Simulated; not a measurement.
Here is a calculation.

input.yaml

```yaml
crystal:
  lattice:
    - [4.31036, 0.0, 0.0]
    - [0.0, 4.31036, 0.0]
    - [0.0, 0.0, 4.31036]
  atoms:
    - { symbol: Tl, position: [0.5, 0.5, 0.5] }
    - { symbol: Bi, position: [0.0, 0.0, 0.0] }
    - { symbol: O, position: [0.5, 0.0, 0.0] }
    - { symbol: O, position: [0.0, 0.5, 0.0] }
    - { symbol: O, position: [0.0, 0.0, 0.5] }
hamiltonian:
  xc: rpbe
  pseudopotentials: { kind: paw }
kpoints:
  mp_grid: { grid: [5, 5, 5] }
scf:
  occupations: { method: fermi_dirac, width: 0.05 }
output:
  forces: true
  stress: true
  eigenvalues: true
relax:
  f_tol: 0.01
  max_steps: 40
  cell: { stress_tol: 0.05 }
```

Potentials or basis: built-in PAW.

Launch:

```console
$ dft run input.yaml --threads 2 --pin off --max-ram 5632MiB --backend cpu --events-out ev --progress --plain --runs-dir out
```

Problem. What does it give for the relaxed volume?

Solution. 16.58 Å³/atom.

Problem. Predict the space group after relaxing (to 0.05 Å).

Solution. Pm-3m (No. 221).

Final structure:
```cif
data_structure
_symmetry_space_group_name_H-M 'P 1'
_symmetry_Int_Tables_number 1
_cell_length_a 4.3599
_cell_length_b 4.3599
_cell_length_c 4.3599
_cell_angle_alpha 90.000
_cell_angle_beta 90.000
_cell_angle_gamma 90.000
_cell_volume 82.88
loop_
_atom_site_label
_atom_site_type_symbol
_atom_site_fract_x
_atom_site_fract_y
_atom_site_fract_z
_atom_site_occupancy
Tl1 Tl 0.50000 0.50000 0.50000 1
Bi1 Bi 0.00000 0.00000 0.00000 1
O1 O 0.50000 0.00000 0.00000 1
O2 O 0.00000 0.50000 0.00000 1
O3 O 0.00000 0.00000 0.50000 1
```

Caveat: the pressure holds a Pulay correction of +0.4 GPa for the finite cutoff; spin-orbit coupling is left out, which moves the levels of the heavy elements; the PAW data sets come from PBE, with cores solved anew for the run's functional, which leaves a small shift of forces and pressure.

Cost: the RPBE cell relaxation behind this (5 atoms in its input) took 4.7 s on 2 threads of Arm Neoverse V2, with a peak memory of 0.35 GiB. The host was shared with other jobs. The program was a development build.
